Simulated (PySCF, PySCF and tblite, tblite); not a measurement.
# 2-amino-1-dimethylaminopropane (C₅H₁₄N₂): a path driven as pyramidal inversion, and NMR exchange

Aim: the barrier and rate of pyramidal inversion in 2-amino-1-dimethylaminopropane (C₅H₁₄N₂) (`C[C@H](N)CN(C)C`), and what it does to NMR lines.

Computed with tblite 0.8.0 (tight binding) and PySCF 2.14.0 (DFT, with response routines of our own); each step states its level. Atoms count from 0 throughout.

### 1 The starting structure

21 atoms, charge 0, multiplicity 1; geometry from: force field or distance geometry start.

Bonds of the start (Å): C0–C1 1.53, C0–H7 1.10, C0–H8 1.09, C0–H9 1.09, C1–C3 1.55, C1–H10 1.09, C1–N2 1.49, C3–H13 1.10, C3–H14 1.09, C3–N4 1.49, C5–H15 1.08, C5–H16 1.09, C5–H17 1.10, C6–H18 1.10, C6–H19 1.10, C6–H20 1.09, N2–H11 1.01, N2–H12 1.04, N4–C5 1.47, N4–C6 1.46.

### 2 GFN2-xTB relaxation, start minimum

The job: settings as JSON, then the geometry in Å.

```
{"job": {"xc": "GFN2-xTB", "basis": "xTB", "kind": "relax"}, "charge": 0, "multiplicity": 1}
C      2.437100     0.947200    -0.653600
C      1.192600     0.626100     0.177500
N      1.586900    -0.260100     1.309900
C      0.085200    -0.022500    -0.691400
N     -1.039400    -0.582600     0.118000
C     -1.901100    -1.404500    -0.749700
C     -1.836100     0.489100     0.718500
H      2.172800     1.635500    -1.465500
H      3.202900     1.436200    -0.044100
H      2.864700     0.047600    -1.089000
H      0.815500     1.556000     0.610600
H      1.986200    -1.112100     0.929300
H      0.690800    -0.581700     1.728100
H      0.552400    -0.855200    -1.246100
H     -0.279100     0.702200    -1.423300
H     -2.333000    -0.827000    -1.560300
H     -1.328000    -2.237600    -1.166300
H     -2.714600    -1.850300    -0.165200
H     -1.248200     1.065200     1.448300
H     -2.668600     0.062300     1.294100
H     -2.247800     1.183300    -0.020300
```

Started as:

```sh
$ OMP_NUM_THREADS=1 python ens_run.py task.json out
```

The driver reads the study from task.json and runs its stages one after another.

The log of the run:

```text
step      E/eV     max force
  0    -644.13744    1.378
  1    -644.19352    0.476
  2    -644.20808    0.263
  3    -644.22273    0.316
  4    -644.23561    0.332
  5    -644.24383    0.247
  6    -644.24821    0.131
  7    -644.25073    0.115
  8    -644.25230    0.117
  9    -644.25357    0.081
 10    -644.25463    0.072
 11    -644.25548    0.068
 12    -644.25616    0.065
 13    -644.25673    0.061
 14    -644.25718    0.055
 15    -644.25746    0.041
 16    -644.25761    0.037
 17    -644.25773    0.026
 18    -644.25784    0.026
 19    -644.25795    0.026
 20    -644.25807    0.033
 21    -644.25818    0.034
 22    -644.25829    0.024
 23    -644.25837    0.024
 24    -644.25844    0.017
 25    -644.25850    0.021
 26    -644.25857    0.020
 27    -644.25864    0.023
 28    -644.25871    0.020
 29    -644.25879    0.028
 30    -644.25889    0.032
 31    -644.25903    0.028
 32    -644.25916    0.032
 33    -644.25930    0.033
 34    -644.25947    0.035
 35    -644.25970    0.044
 36    -644.25994    0.038
 37    -644.26011    0.029
 38    -644.26020    0.024
 39    -644.26028    0.020
 40    -644.26038    0.026
 41    -644.26048    0.021
 42    -644.26056    0.017
 43    -644.26063    0.018
 44    -644.26070    0.022
 45    -644.26079    0.025
 46    -644.26089    0.021
 47    -644.26097    0.021
 48    -644.26106    0.020
 49    -644.26115    0.026
 50    -644.26124    0.022
 51    -644.26130    0.016
 52    -644.26134    0.015
 53    -644.26137    0.016
 54    -644.26142    0.019
 55    -644.26148    0.025
 56    -644.26155    0.027
 57    -644.26163    0.022
 58    -644.26174    0.029
 59    -644.26184    0.026
 60    -644.26194    0.020
 61    -644.26202    0.018
 62    -644.26209    0.023
 63    -644.26216    0.024
 64    -644.26222    0.019
 65    -644.26226    0.011
 66    -644.26229    0.013
 67    -644.26232    0.016
 68    -644.26235    0.016
 69    -644.26238    0.012
 70    -644.26241    0.010
 71    -644.26243    0.009
 72    -644.26245    0.009
 73    -644.26246    0.008
 74    -644.26247    0.005
 75    -644.26248    0.005
 76    -644.26248    0.004
 77    -644.26248    0.004
 78    -644.26249    0.004
 79    -644.26249    0.004
 80    -644.26250    0.005
 81    -644.26250    0.006
 82    -644.26251    0.008
 83    -644.26252    0.008
 84    -644.26253    0.007
 85    -644.26254    0.006
 86    -644.26255    0.007
 87    -644.26256    0.007
 88    -644.26257    0.006
 89    -644.26257    0.005
 90    -644.26258    0.004
 91    -644.26258    0.004
 92    -644.26258    0.004
 93    -644.26258    0.004
 94    -644.26259    0.004
 95    -644.26259    0.003
 96    -644.26259    0.004
 97    -644.26259    0.004
 98    -644.26260    0.004
 99    -644.26260    0.004
100    -644.26260    0.003
```

Relaxing gained 0.125 eV and moved the atoms by 0.12 Å on average (rms).

### 3 Relaxed scan, inversion

The job: settings as JSON, then the geometry in Å.

```
{"job": {"xc": "GFN2-xTB", "basis": "xTB", "coordinate": [["t", [6, 3, 5, 4], 0.3333333333333333], ["t", [3, 5, 6, 4], 0.3333333333333333], ["t", [5, 6, 3, 4], 0.3333333333333333]], "kind": "drive"}, "charge": 0, "multiplicity": 1}
C      2.406896     0.953758    -0.630545
C      1.187265     0.581013     0.206795
N      1.580125    -0.356130     1.246276
C      0.068861     0.023757    -0.697612
N     -1.039185    -0.502838     0.085186
C     -1.847915    -1.425787    -0.684454
C     -1.861459     0.548523     0.649045
H      2.152070     1.719379    -1.358867
H      3.192185     1.329440     0.019120
H      2.784892     0.081011    -1.159881
H      0.827649     1.482084     0.717134
H      1.980830    -1.186266     0.818622
H      0.748538    -0.654236     1.747126
H      0.485963    -0.804592    -1.278471
H     -0.261822     0.802297    -1.407437
H     -2.326016    -0.950797    -1.555676
H     -1.225212    -2.247952    -1.035021
H     -2.627758    -1.833415    -0.042192
H     -1.255080     1.189283     1.285184
H     -2.641969     0.097418     1.260608
H     -2.337779     1.170992    -0.125553
```

The log of the run:

```text
point  coordinate     E/eV
  0    -25.500     -644.22041
  1    -17.800     -644.12563
  2     -9.300     -644.03754
  3     -0.000     -644.00044
  4      8.900     -644.05224
  5     16.900     -644.11063
  6     24.300     -644.15498
  7     30.600     -644.13779
```

The highest point is number 3, 5.1 kcal/mol above the first.

### 4 Nudged elastic band, leg 1

The job, as its differences from that of step 3:

```diff
@@ -1,2 +1,2 @@
-{"job": {"xc": "GFN2-xTB", "basis": "xTB", "coordinate": [["t", [6, 3, 5, 4], 0.3333333333333333], ["t", [3, 5, 6, 4], 0.3333333333333333], ["t", [5, 6, 3, 4], 0.3333333333333333]], "kind": "drive"}, "charge": 0, "multiplicity": 1}
+{"job": {"xc": "GFN2-xTB", "basis": "xTB", "kind": "neb"}, "charge": 0, "multiplicity": 1}
 C      2.406896     0.953758    -0.630545
```

The log of the run:

```text
image   E - E0 / eV
  0       0.0000
  1       0.0267
  2       0.1048
  3       0.2675
  4       0.1080
  5       0.0900
  6       0.0793
```

The highest point is number 3, 6.2 kcal/mol above the first.

### 5 Saddle search, leg 1

The job: settings as JSON, then the geometry in Å.

```
{"job": {"xc": "GFN2-xTB", "basis": "xTB", "kind": "saddle"}, "charge": 0, "multiplicity": 1}
C      2.467279     0.869007    -0.374731
C      1.159344     0.481359     0.311866
N      1.378497    -0.714695     1.108203
C      0.046411     0.335174    -0.764711
N     -1.245421    -0.112432    -0.328128
C     -1.586545    -1.506162    -0.310452
C     -2.058731     0.745369     0.490672
H      2.354479     1.806513    -0.913123
H      3.257103     0.976510     0.363150
H      2.762227     0.096665    -1.083330
H      0.876126     1.274088     1.014942
H      1.662731    -1.483228     0.508784
H      0.517367    -0.984378     1.570610
H      0.398217    -0.367952    -1.525858
H     -0.078702     1.311167    -1.249766
H     -2.518907    -1.669766    -0.867313
H     -0.804165    -2.093844    -0.786203
H     -1.740600    -1.893764     0.708507
H     -1.503108     1.636266     0.777599
H     -2.384980     0.235506     1.406110
H     -2.958622     1.058599    -0.056825
```

The log of the run:

```text
step      E/eV     max force
  0    -643.99508   0.0543
  1    -643.99318   0.1269
  2    -643.99462   0.0526
  3    -643.99462   0.0814
  4    -643.99856   0.0865
  5    -644.00225   0.0551
  6    -644.00509   0.0896
  7    -644.00681   0.1421
  8    -644.00640   0.1160
  9    -644.00421   0.3213
 10    -644.00745   0.0656
 11    -644.00844   0.0535
 12    -644.00895   0.0453
 13    -644.00911   0.0066
 14    -644.00576   0.2660
 15    -644.00912   0.0345
 16    -644.00920   0.0057
 17    -644.00927   0.0099
 18    -644.00928   0.0010
lowest wavenumbers (cm-1): -250.0 48.7 79.0 118.2 143.1 185.0
```

Point group C1; 1 imaginary mode, 250i cm⁻¹, carried by N4. Steps downhill from it reached both ends.

### 6 Shieldings, start: PBE0/pcSseg-1 in dimethylsulfoxide

The job: settings as JSON, then the geometry in Å.

```
{"job": {"kind": "nmr", "xc": "PBE0", "basis": "pcSseg-1", "solvent": "dimethylsulfoxide", "pop": false}, "charge": 0, "multiplicity": 1}
C      2.406896     0.953758    -0.630545
C      1.187265     0.581013     0.206795
N      1.580125    -0.356130     1.246276
C      0.068861     0.023757    -0.697612
N     -1.039185    -0.502838     0.085186
C     -1.847915    -1.425787    -0.684454
C     -1.861459     0.548523     0.649045
H      2.152070     1.719379    -1.358867
H      3.192185     1.329440     0.019120
H      2.784892     0.081011    -1.159881
H      0.827649     1.482084     0.717134
H      1.980830    -1.186266     0.818622
H      0.748538    -0.654236     1.747126
H      0.485963    -0.804592    -1.278471
H     -0.261822     0.802297    -1.407437
H     -2.326016    -0.950797    -1.555676
H     -1.225212    -2.247952    -1.035021
H     -2.627758    -1.833415    -0.042192
H     -1.255080     1.189283     1.285184
H     -2.641969     0.097418     1.260608
H     -2.337779     1.170992    -0.125553
```

The log of the run:

```text
coarse grid: 16240 points
cycle   1  E = -307.9554469070  dE =  5.753e-01  |g| = 4.450e-01  |ddm| = 3.780e+00
cycle   2  E = -307.9519382652  dE =  3.509e-03  |g| = 4.814e-01  |ddm| = 8.159e-01
cycle   3  E = -308.0057890637  dE = -5.385e-02  |g| = 4.752e-02  |ddm| = 4.185e-01
cycle   4  E = -308.0061197923  dE = -3.307e-04  |g| = 2.265e-02  |ddm| = 4.261e-02
cycle   5  E = -308.0062234574  dE = -1.037e-04  |g| = 4.783e-03  |ddm| = 1.893e-02
cycle   6  E = -308.0062279781  dE = -4.521e-06  |g| = 1.274e-03  |ddm| = 4.654e-03
final grid: 153232 points
cycle   7  E = -308.0455631152  dE = -5.207e-05  |g| = 1.002e-02  |ddm| = 3.497e-02
cycle   8  E = -308.0455581288  dE =  4.986e-06  |g| = 1.113e-02  |ddm| = 1.790e-02
cycle   9  E = -308.0455881133  dE = -2.998e-05  |g| = 5.551e-04  |ddm| = 9.090e-03
cycle  10  E = -308.0455881671  dE = -5.381e-08  |g| = 2.426e-04  |ddm| = 5.771e-04
cycle  11  E = -308.0455881797  dE = -1.255e-08  |g| = 3.185e-05  |ddm| = 1.981e-04
cycle  12  E = -308.0455881799  dE = -1.763e-10  |g| = 1.340e-05  |ddm| = 3.552e-05
converged SCF energy = -308.0455881799

GIAO shielding tensors (ppm)
atom      isotropic    diamagn.    paramagn.     s11        s22        s33       span
  0 C      165.091     246.645     -81.553    150.818    154.018    190.438     39.619
  1 C      139.254     245.613    -106.359    121.679    137.254    158.827     37.148
  2 N      223.461     320.630     -97.169    185.835    231.471    253.077     67.243
  3 C      114.800     250.630    -135.830     89.556    105.225    149.620     60.064
  4 N      227.440     323.143     -95.703    192.412    233.191    256.716     64.304
  5 C      137.183     246.678    -109.495    108.377    117.051    186.122     77.744
  6 C      143.509     248.802    -105.293    112.182    132.302    186.041     73.859
  7 H       30.584      29.599       0.985     25.926     28.421     37.407     11.481
  8 H       30.359      28.519       1.839     26.109     27.604     37.363     11.254
  9 H       31.025      30.360       0.664     27.314     29.375     36.385      9.071
 10 H       28.889      32.913      -4.024     25.524     27.914     33.229      7.705
 11 H       31.781      34.165      -2.384     26.335     28.263     40.745     14.410
 12 H       29.581      34.832      -5.251     21.149     29.025     38.569     17.420
 13 H       29.870      35.054      -5.184     24.965     30.440     34.204      9.239
 14 H       29.689      34.218      -4.528     25.794     30.605     32.669      6.874
 15 H       29.578      29.831      -0.253     26.066     26.805     35.861      9.795
 16 H       29.195      30.859      -1.664     24.573     27.085     35.927     11.354
 17 H       29.157      29.959      -0.802     24.930     26.244     36.296     11.366
 18 H       29.004      32.316      -3.312     23.652     28.484     34.876     11.224
 19 H       29.373      30.830      -1.457     25.118     26.616     36.385     11.266
 20 H       30.148      30.959      -0.811     26.798     27.268     36.379      9.582
```

Wall time 27 s (1 thread of Arm Neoverse V1, shared host); peak memory 1 GiB.

In short: HOMO -6.19 eV, LUMO 1.55 eV; dipole 2.40 D.

[end of part 1 of 2]
